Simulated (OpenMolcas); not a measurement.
# Os⁵⁺ with 6 ligands (chloride): CASSCF and CASPT2 levels and susceptibility

Aim: the ligand-field states of Os⁵⁺ in this surrounding, its lowest levels with spin-orbit coupling and its magnetic susceptibility.

Program: OpenMolcas 26.06. Level of theory: state-averaged CASSCF and CASPT2, spin-orbit coupling by RASSI with atomic mean-field integrals. These are calculated values, not measurements, unless marked.

## (1) Starting point

* Species: Os⁵⁺ (osmium, Z = 76, 71 electrons)
* Basis: ANO-RCC-VDZP [7s6p4d2f1g], 176 functions with the ligands
* Scalar Hamiltonian: DKH2, point nucleus
* Inactive shells: 1s 2s 2p 3s 3p 3d 4s 4p 4d 4f 5s 5p of the metal, and all ligand shells
* Active space: 3 electrons in 5 orbitals (5d)
* Some configurations of this space: 5d3
* Orbitals: optimised for each spin and parity, averaged over all roots

The outer shells:

5d3
```
5d [↑ ][↑ ][↑ ][  ][  ]
```

Os⁵⁺ is taken with 6 ligands (chloride) in trigonal antiprism coordination (D3d) at 2.33 Å, a polar angle of 56.4° against the regular 54.74°. A charge of +0.167 e stands 2.6 Å behind each ligand. Ligand basis ANO-RCC-VDZP. The distances are assumed, not relaxed.

```xyz
7

Os    0.0000    0.0000    0.0000
Cl    0.0000    1.9402    1.2902
Cl   -1.6803   -0.9701    1.2902
Cl    1.6803   -0.9701    1.2902
Cl    0.0000   -1.9402   -1.2902
Cl    1.6803    0.9701   -1.2902
Cl   -1.6803    0.9701   -1.2902
```

Each step is its own input file, run in one work folder so that later steps find the files of earlier ones. Labels, J, g values, rates, χT and fits are worked out afterwards by a script from the matrices that RASSI stores. The input lists half of the charges; inversion (Group=XYZ) makes the rest.

## (2) GATEWAY and SEWARD: basis and integrals

The input, a.inp:

```
&GATEWAY
Coord
7

Os 0.0 0.0 0.0
Cl 0.000000 1.940204 1.290158
Cl -1.680266 -0.970102 1.290158
Cl 1.680266 -0.970102 1.290158
Cl 0.000000 -1.940204 -1.290158
Cl 1.680266 0.970102 -1.290158
Cl -1.680266 0.970102 -1.290158
Basis=Os.ANO-RCC-VDZP,Cl.ANO-RCC-VDZP
Group=XYZ
NoMove
AngMom=0.0 0.0 0.0
AMFI
RICD
XField
3 Angstrom 0
0.000000 4.105239 2.729819 0.166667
3.555241 -2.052619 2.729819 0.166667
3.555241 2.052619 -2.729819 0.166667
&SEWARD
```

Launch:

```sh
$ OMP_NUM_THREADS=1 MOLCAS_MEM=2457 MOLCAS_PROJECT=a pymolcas a.inp > a.log
```

The log of the run:

```text
Basis set label: OS.ANO-RCC...7S6P4D2F1G.

      Electronic valence basis set:
      ------------------
      Associated Effective Charge  76.000000 au
      Associated Actual Charge     76.000000 au
      Nuclear Model: Point charge

      Shell  nPrim  nBasis  Cartesian Spherical Contaminant
         s      24       7        X
         p      21       6        X
         d      15       4                 X
         f      11       2                 X
         g       4       1                 X
                  Relativistic Douglas-Kroll-Hess integrals:
                    - DKH order of Hamiltonian: 2
                    - DKH order of Properties : 0
                  Atomic mean-field integrals
```

## (3) CASSCF: quartets of even parity, 10 roots

The input, a.inp:

```
&RASSCF
FileOrb=start.orb
Symmetry=1
Spin=4
nActEl=3 0 0
Inactive=42 46
Ras2=5 0
CIRoot=10 10 1
SDav=10
CIMx=300
Iter=150 100
PrWF=0.3
OrbListing=Nothing
MaxOrb=0
LevShft=1.0
>>> COPY $Project.JobIph JOB001
```

start.orb holds start orbitals that the driver prepared beforehand, or those of the step before.

The log of the run (excerpt; [...] marks lines left out):

```text
[...]
      Number of active orbitals                  5
[...]
      Spin quantum number                      1.5
[...]
      Active orbitals                            5   0
[...]
      Number of CSFs                            10
      Number of root(s) required                10
[...]
      Convergence after 22 iterations
[...]
      Natural orbitals and occupation numbers for root  1
      sym 1:   0.000001   0.000001   1.000000   0.999999   0.999999
      Natural orbitals and occupation numbers for root  2
      sym 1:   0.500004   0.499996   1.000000   0.500004   0.499996
      Natural orbitals and occupation numbers for root  3
      sym 1:   0.743121   0.256879   1.000000   0.743121   0.256879
::    RASSCF root number  1 Total energy: -20003.50809045
::    RASSCF root number  2 Total energy: -20003.36462931
::    RASSCF root number  3 Total energy: -20003.36435935
[...]
::    RASSCF root number  7 Total energy: -20003.33635986
::    RASSCF root number  8 Total energy: -20003.21270321
::    RASSCF root number  9 Total energy: -20003.20999779
::    RASSCF root number 10 Total energy: -20003.20999778
```

## (4) CASSCF: doublets of even parity, 40 roots

The input, a.inp:

```
&RASSCF
FileOrb=start.orb
Symmetry=1
Spin=2
nActEl=3 0 0
Inactive=42 46
Ras2=5 0
CIRoot=40 40 1
SDav=40
CIMx=300
Iter=150 100
PrWF=0.3
OrbListing=Nothing
MaxOrb=0
LevShft=1.0
>>> COPY $Project.JobIph JOB002
```

The log of the run (excerpt; [...] marks lines left out):

```text
[...]
      Number of active orbitals                  5
[...]
      Spin quantum number                      0.5
[...]
      Active orbitals                            5   0
[...]
      Number of CSFs                            40
      Number of root(s) required                40
[...]
      Convergence after 15 iterations
[...]
      Natural orbitals and occupation numbers for root  1
      sym 1:   0.006857   0.000888   0.993046   0.995315   1.003894
      Natural orbitals and occupation numbers for root  2
      sym 1:   0.000888   0.006856   0.992471   1.003683   0.996101
      Natural orbitals and occupation numbers for root  3
      sym 1:   0.001135   0.001135   0.998508   0.999611   0.999611
::    RASSCF root number  1 Total energy: -20003.45782340
::    RASSCF root number  2 Total energy: -20003.45782340
::    RASSCF root number  3 Total energy: -20003.45371532
[...]
::    RASSCF root number 27 Total energy: -20003.18249710
::    RASSCF root number 28 Total energy: -20003.18121491
::    RASSCF root number 29 Total energy: -20003.18121491
::    RASSCF root number 30 Total energy: -20003.17749501
```

## (5) State interaction with spin-orbit coupling

The input, a.inp:

```
&RASSI
NrOfJobIphs=2 10 40
1 2 3 4 5 6 7 8 9 10
1 2 3 4 5 6 7 8 9 10 11 12 13 14 15 16 17 18 19 20 21 22 23 24 25 26 27
28 29 30 31 32 33 34 35 36 37 38 39 40
IphNames
JOB001
JOB002
EJob
SpinOrbit
DIPRint=1.0
SOCoupling=1000.0
Subsets=2
Property=9
'ANGMOM' 1 'ANGMOM' 2 'ANGMOM' 3 'MLTPL  1' 1 'MLTPL  1' 2 'MLTPL  1' 3
'AMFI' 1 'AMFI' 2 'AMFI' 3
SOProperty=3
'ANGMOM' 1 'ANGMOM' 2 'ANGMOM' 3
```

The log of the run (excerpt; [...] marks lines left out):

```text
SPIN-FREE ENERGIES:
  (Shifted by EMIN (a.u.) =     -20003.5080904475)
 SF State       Relative EMIN(au)   Rel lowest level(eV)    D:o, cm**(-1)
     1             0.0000000000        0.0000000000              0.0000
    11             0.0502670486        1.3678360747          11032.3420
    12             0.0502670486        1.3678360747          11032.3420
    13             0.0543751284        1.4796226209          11933.9613
    14             0.0553883510        1.5071938132          12156.3379
    15             0.0553883520        1.5071938397          12156.3381
    16             0.0826479065        2.2489641075          18139.1188
    17             0.0826479065        2.2489641075          18139.1188
    18             0.0835861680        2.2744955019          18345.0434
     2             0.1434611375        3.9037764245          31486.0803
[...]
Eigenvalues of complex Hamiltonian:
   -----------------------------------
  (Shifted by EMIN (a.u.) =     -20003.5080904475)
 SO State       Relative EMIN(au)   Rel lowest level(eV)    D:o, cm**(-1)
     1            -0.0070350648        0.0000000000              0.0000
     2            -0.0070350648        0.0000000000              0.0000
     3            -0.0066342302        0.0109072641             87.9730
     4            -0.0066342302        0.0109072641             87.9730
     5             0.0409571096        1.3059335935          10533.0648
     6             0.0409571096        1.3059335935          10533.0648
     7             0.0410041590        1.3072138751          10543.3909
     8             0.0410041590        1.3072138751          10543.3909
     9             0.0475004861        1.4839879387          11969.1699
    10             0.0475004861        1.4839879387          11969.1699
    11             0.0478702199        1.4940489094          12050.3171
[...]
```

These steps: 1.8 min of run time, 1 thread of Arm Neoverse N1, shared host.

States without spin-orbit coupling:

| state | degeneracy | E (cm-1) |
| --- | --- | --- |
| quartet | 1 | 0 |
| 2E | 2 | 11032 |
| doublet | 1 | 11934 |
| 2E | 2 | 12156 |
| doublet | 2 | 18139 |
| doublet | 1 | 18345 |
| quartet | 1 | 31486 |
| 4E | 2 | 31545 |
| quartet | 2 | 37574 |
| quartet | 1 | 37691 |
| doublet | 1 | 39968 |
| doublet | 1 | 40250 |
| doublet | 2 | 40297 |
| doublet | 1 | 41486 |
| doublet | 2 | 41497 |
| doublet | 2 | 43141 |
| doublet | 1 | 44796 |
| doublet | 2 | 44848 |
| doublet | 1 | 48069 |
| doublet | 2 | 48098 |
| doublet | 1 | 51003 |
| doublet | 2 | 58326 |
| 4A2 | 1 | 64830 |
| quartet | 2 | 65424 |

With spin-orbit coupling:

```json
{"E (cm-1)": "0.0", "Degeneracy": "2", "2S+1": "4", "g": "0.00 0.00 5.32"}
{"E (cm-1)": "88.0", "Degeneracy": "2", "2S+1": "4", "g": "1.80 3.56 3.56"}
{"E (cm-1)": "10533", "Degeneracy": "2", "2S+1": "2", "g": "0.00 0.00 2.87"}
{"E (cm-1)": "10543", "Degeneracy": "2", "2S+1": "2", "g": "1.56 1.56 1.77"}
{"E (cm-1)": "11969", "Degeneracy": "2", "2S+1": "2", "g": "0.14 0.14 1.42"}
{"E (cm-1)": "12050", "Degeneracy": "2", "2S+1": "2", "g": "0.00 0.00 1.29"}
{"E (cm-1)": "12952", "Degeneracy": "2", "2S+1": "2", "g": "0.25 0.36 0.36"}
{"E (cm-1)": "19409", "Degeneracy": "2", "2S+1": "2", "g": "1.75 1.75 1.89"}
{"E (cm-1)": "20901", "Degeneracy": "2", "2S+1": "2", "g": "0.00 0.00 0.43"}
{"E (cm-1)": "20901", "Degeneracy": "2", "2S+1": "2", "g": "0.22 0.26 0.26"}
{"E (cm-1)": "31168", "Degeneracy": "2", "2S+1": "4", "g": "2.57 2.68 2.68"}
{"E (cm-1)": "31823", "Degeneracy": "2", "2S+1": "4", "g": "0.00 0.00 3.55"}
{"E (cm-1)": "31866", "Degeneracy": "2", "2S+1": "4", "g": "0.57 2.41 2.41"}
{"E (cm-1)": "32393", "Degeneracy": "2", "2S+1": "4", "g": "0.78 0.78 1.60"}
{"E (cm-1)": "32554", "Degeneracy": "2", "2S+1": "4", "g": "0.00 0.00 2.26"}
{"E (cm-1)": "33269", "Degeneracy": "2", "2S+1": "4", "g": "2.10 2.37 2.37"}
{"E (cm-1)": "36880", "Degeneracy": "2", "2S+1": "4", "g": "2.75 2.78 2.78"}
{"E (cm-1)": "38126", "Degeneracy": "2", "2S+1": "4", "g": "0.00 0.00 3.02"}
{"E (cm-1)": "38224", "Degeneracy": "2", "2S+1": "4", "g": "1.38 1.68 1.68"}
{"E (cm-1)": "38728", "Degeneracy": "2", "2S+1": "4", "g": "0.94 0.94 1.94"}
{"E (cm-1)": "39899", "Degeneracy": "2", "2S+1": "4", "g": "0.62 0.63 2.86"}
{"E (cm-1)": "39919", "Degeneracy": "2", "2S+1": "4", "g": "0.00 0.00 3.32"}
{"E (cm-1)": "40895", "Degeneracy": "2", "2S+1": "2", "g": "0.73 0.78 0.78"}
{"E (cm-1)": "41228", "Degeneracy": "2", "2S+1": "2", "g": "0.00 0.00 1.37"}
```

The table of states holds 24 of 33 computed; the rest, higher up, is left out. Principal g values are given for doublets only; a zero marks a field direction without first-order Zeeman splitting.

Powder χT (cm³ K/mol): 0.90 at 2 K, 0.93 at 5 K, 0.98 at 10 K, 1.08 at 20 K, 1.29 at 50 K, 1.42 at 100 K, 1.46 at 150 K, 1.48 at 200 K, 1.48 at 250 K, 1.49 at 300 K.

The orbitals of the open shell are 57 to 77 % metal; the Mulliken charge of the metal is +0.68 e.

## (6) CASPT2: IPEA 0.25, imaginary shift 0.1 (closed shells correlated: 5s 5p of the metal, with ligand shells; the Frozen line counts the rest)

The input, a.inp:

```
>>> COPY JOB001 $Project.JobIph
&CASPT2
Multistate=10 1 2 3 4 5 6 7 8 9 10
NoMult
Frozen=29 31
IPEA=0.25
Imaginary=0.1
MaxIter=60
WThr=0.0 0.3 0.05
PrWF=0.5
NoMix
>>> COPY JOB002 $Project.JobIph
&CASPT2
Multistate=40 1 2 3 4 5 6 7 8 9 10 11 12 13 14 15 16 17 18 19 20 21 22
23 24 25 26 27 28 29 30 31 32 33 34 35 36 37 38 39 40
NoMult
Frozen=29 31
IPEA=0.25
Imaginary=0.1
MaxIter=60
WThr=0.0 0.3 0.05
PrWF=0.5
NoMix
```

The log of the run:

```text
Orbital specifications:
      -----------------------

      Symmetry species                           1   2
                                                ag  au
      Frozen orbitals                           29  31
      Inactive orbitals                         13  15
      Active orbitals                            5   0
      Secondary orbitals                        43  40
      Deleted orbitals                           0   0
      Number of basis functions                 90  86
Type of calculation                        SS-CASPT2
      Fock operator                              state-specific
      IPEA shift                                 0.25
      Real shift                                 0.00
      Imaginary shift                            0.10
      The input orbitals will be transformed to quasi-canonical
Reference energy:      -20003.5080904475
      E2 (Non-variational):      -1.3987895398
      Shift correction:          -0.0034281038
      E2 (Variational):          -1.4022176436
      Total energy:          -20004.9103080911
      Residual norm:              0.0000002381
      Reference weight:           0.62235
      Contributions to the CASPT2 correlation energy
      Active & Virtual Only:         -0.0082459277
      One Inactive Excited:          -0.1790036639
      Two Inactive Excited:          -1.2115399482
Reference energy:      -20003.3646293100
      E2 (Non-variational):      -1.3996243831
      Shift correction:          -0.0036601098
      E2 (Variational):          -1.4032844929
      Total energy:          -20004.7679138029
      Residual norm:              0.0000003707
      Reference weight:           0.61632
      Contributions to the CASPT2 correlation energy
      Active & Virtual Only:         -0.0073471943
      One Inactive Excited:          -0.1834750879
      Two Inactive Excited:          -1.2088021009
::    CASPT2 Root  1     Total energy: -20004.91030809
::    CASPT2 Root  2     Total energy: -20004.76791380
::    CASPT2 Root  3     Total energy: -20004.76763026
::    CASPT2 Root  4     Total energy: -20004.76728883
::    CASPT2 Root  5     Total energy: -20004.74839682
::    CASPT2 Root  6     Total energy: -20004.74790676
::    CASPT2 Root  7     Total energy: -20004.74836259
::    CASPT2 Root  8     Total energy: -20004.61945733
::    CASPT2 Root  9     Total energy: -20004.61469054
::    CASPT2 Root 10     Total energy: -20004.61490464
Orbital specifications:
      -----------------------

      Symmetry species                           1   2
                                                ag  au
      Frozen orbitals                           29  31
      Inactive orbitals                         13  15
      Active orbitals                            5   0
      Secondary orbitals                        43  40
      Deleted orbitals                           0   0
      Number of basis functions                 90  86
Type of calculation                        SS-CASPT2
      Fock operator                              state-specific
      IPEA shift                                 0.25
      Real shift                                 0.00
      Imaginary shift                            0.10
      The input orbitals will be transformed to quasi-canonical
Reference energy:      -20003.4578233990
      E2 (Non-variational):      -1.4145262174
      Shift correction:          -0.0035844844
      E2 (Variational):          -1.4181107018
      Total energy:          -20004.8759341008
      Residual norm:              0.0000001565
      Reference weight:           0.61697
      Contributions to the CASPT2 correlation energy
      Active & Virtual Only:         -0.0105084272
      One Inactive Excited:          -0.1796928058
      Two Inactive Excited:          -1.2243249844
Reference energy:      -20003.4578233989
      E2 (Non-variational):      -1.4150218732
      Shift correction:          -0.0035902983
      E2 (Variational):          -1.4186121715
      Total energy:          -20004.8764355703
      Residual norm:              0.0000001899
      Reference weight:           0.61675
      Contributions to the CASPT2 correlation energy
      Active & Virtual Only:         -0.0104744882
      One Inactive Excited:          -0.1801249273
      Two Inactive Excited:          -1.2244224577
::    CASPT2 Root  1     Total energy: -20004.87593410
::    CASPT2 Root  2     Total energy: -20004.87643557
::    CASPT2 Root  3     Total energy: -20004.87385417
::    CASPT2 Root  4     Total energy: -20004.87455236
::    CASPT2 Root  5     Total energy: -20004.87595274
::    CASPT2 Root  6     Total energy: -20004.85245339
::    CASPT2 Root  7     Total energy: -20004.85079041
::    CASPT2 Root  8     Total energy: -20004.84975571
::    CASPT2 Root  9     Total energy: -20004.74748456
::    CASPT2 Root 10     Total energy: -20004.74719224
::    CASPT2 Root 11     Total energy: -20004.74646495
::    CASPT2 Root 12     Total energy: -20004.74632558
::    CASPT2 Root 13     Total energy: -20004.74050301
::    CASPT2 Root 14     Total energy: -20004.74003560
::    CASPT2 Root 15     Total energy: -20004.74061155
::    CASPT2 Root 16     Total energy: -20004.73673960
::    CASPT2 Root 17     Total energy: -20004.73634151
::    CASPT2 Root 18     Total energy: -20004.73291455
::    CASPT2 Root 19     Total energy: -20004.73243625
::    CASPT2 Root 20     Total energy: -20004.73224123
::    CASPT2 Root 21     Total energy: -20004.72010539
::    CASPT2 Root 22     Total energy: -20004.71929028
::    CASPT2 Root 23     Total energy: -20004.71899408
::    CASPT2 Root 24     Total energy: -20004.71748945
::    CASPT2 Root 25     Total energy: -20004.68543031
::    CASPT2 Root 26     Total energy: -20004.68611003
::    CASPT2 Root 27     Total energy: -20004.60635134
::    CASPT2 Root 28     Total energy: -20004.60610216
::    CASPT2 Root 29     Total energy: -20004.60635833
::    CASPT2 Root 30     Total energy: -20004.60859566
```

This run: 7.7 min of run time, 1 thread of Arm Neoverse N1, shared host.

SS-CASPT2: lowest energy less the reference's lowest, -1.4022 hartree; reference weights 0.590 to 0.622.

States without spin-orbit coupling:

| state | degeneracy | E (cm-1) |
| --- | --- | --- |
| quartet | 1 | 0 |
| 2E | 2 | 7489 |
| 2E | 2 | 7694 |
| doublet | 1 | 8001 |
| doublet | 2 | 12880 |
| doublet | 1 | 13290 |
| quartet | 1 | 31252 |
| 4E | 2 | 31352 |
| quartet | 1 | 35543 |
| quartet | 2 | 35589 |
| doublet | 1 | 35736 |
| doublet | 1 | 35800 |
| doublet | 2 | 35975 |
| doublet | 1 | 37268 |
| doublet | 2 | 37307 |
| doublet | 2 | 38138 |
| doublet | 1 | 38933 |
| doublet | 2 | 39060 |
| doublet | 1 | 41745 |
| doublet | 2 | 41956 |
| doublet | 1 | 42319 |
| doublet | 2 | 49280 |
| 4A2 | 1 | 63834 |
| quartet | 2 | 64857 |

With spin-orbit coupling:

```
E (cm-1)  Degeneracy  Label  2S+1               g
       0           2            4  0.00 0.00 4.93
     140           2            4  1.71 3.32 3.32
    7040           2            2  0.00 0.00 2.94
    7180           2            2  1.41 1.76 1.76
    8420           2   E1/2     2  0.00 0.00 0.84
    8500           2            2  0.28 0.28 1.17
    9130           2            2  0.23 0.40 0.40
   14720           2            2  1.69 1.69 2.01
   16550           2            2  0.00 0.00 0.45
   16680           2            2  0.24 0.24 0.32
   31050           2            4  2.41 2.53 2.53
   31480           2            4  0.00 0.00 3.04
   31520           2            4  0.09 1.90 1.90
   31910           2            4  0.34 0.34 0.69
   32080           2            4  0.00 0.00 1.41
   32880           2            4  1.79 1.86 1.86
   34410           2            2  2.34 2.42 2.42
   35180           2            2  0.00 0.00 1.22
   35190           2            2  0.29 0.29 0.85
   35560           2            2  0.16 0.16 1.08
   37670           2            2  0.35 0.37 0.37
   38020           2            4  0.00 0.00 3.59
   38100           2            4  0.82 0.82 2.64
   38360           2            4  0.00 0.00 1.54
```

Powder χT (cm³ K/mol): 0.77 at 2 K, 0.79 at 5 K, 0.81 at 10 K, 0.87 at 20 K, 1.02 at 50 K, 1.17 at 100 K, 1.24 at 150 K, 1.26 at 200 K, 1.28 at 250 K, 1.29 at 300 K.

(Part 1 of 2 ends here.)
